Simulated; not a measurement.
# RbSrCl₃: a line through an energy map

Computed with an electronic-structure code (DFT PBE, scalar-relativistic, plane waves, PAW, unless a step's input says otherwise).

## (1) The system as given

It takes space group Pm-3m (No. 221, cubic). Conventional cell: a = 5.696 Å, b = 5.696 Å, c = 5.696 Å, α = 90.00°, β = 90.00°, γ = 90.00°. Rb (site symmetry m-3m) is surrounded by 12 Cl at 4.03 Å. Around Sr (site symmetry m-3m) lie 6 Cl at 2.85 Å. Around Cl (site symmetry 4/mmm) lie 2 Sr at 2.85 Å and 4 Rb at 4.03 Å.

As a file:

```cif
data_structure
_symmetry_space_group_name_H-M 'Pm-3m'
_symmetry_Int_Tables_number 221
_cell_length_a 5.6963
_cell_length_b 5.6963
_cell_length_c 5.6963
_cell_angle_alpha 90.000
_cell_angle_beta 90.000
_cell_angle_gamma 90.000
_cell_volume 184.83
loop_
_atom_site_label
_atom_site_type_symbol
_atom_site_symmetry_multiplicity
_atom_site_Wyckoff_symbol
_atom_site_fract_x
_atom_site_fract_y
_atom_site_fract_z
_atom_site_occupancy
Rb1 Rb 1 b 0.50000 0.50000 0.50000 1
Sr1 Sr 1 a 0.00000 0.00000 0.00000 1
Cl1 Cl 3 d 0.50000 0.00000 0.00000 1
```

It goes back to a database entry, which need not be the stable form.

It is the result of an earlier relaxation at this level (volume 36.97 Å³/atom; gap on the mesh: 4.62 eV).

## (2) Plan of the line

The energy is mapped over two homogeneous strains (x along [1 0 0], y along [0 1 0], z along [0 0 1] of the conventional cell).

The axes are (1) normal strain along x: 9 values from −15.00 %; (2) normal strain along z: 9 values from −15.00 %.

Nothing else is relaxed (symmetry fixes all fractional coordinates). Energies count from the relaxed crystal. Points are written as (first, second).

## (3) The run at (−11.25 %, −11.25 %)

input.yaml

```yaml
crystal:
  lattice:
    - [5.0554698, 0.0, 0.0]
    - [0.0, 5.696304, 0.0]
    - [0.0, 0.0, 5.0554698]
  atoms:
    - { symbol: Rb, position: [0.5, 0.5, 0.5] }
    - { symbol: Sr, position: [0.0, 0.0, 0.0] }
    - { symbol: Cl, position: [0.5, 0.0, 0.0] }
    - { symbol: Cl, position: [0.0, 0.5, 0.0] }
    - { symbol: Cl, position: [0.0, 0.0, 0.5] }
basis:
  ecutwfc: 420
kpoints:
  mp_grid: { grid: [4, 4, 4] }
hamiltonian:
  xc: pbe
scf:
  occupations: { method: gaussian, width: 0.05 }
output:
  forces: true
  stress: true
  eigenvalues: true
  write_density: true
  write_potential: true
  elf: true
  volumetric_format: npy
```

Launch:

```sh
> dft run input.yaml --threads 1 --pin off --max-ram 2048MiB --backend cpu --events-out ev --progress --plain --runs-dir out
```

What time and memory should one allow on 1 thread of Arm Neoverse V2, shared host?

About 4.5 s, with a peak of 0.38 GiB.
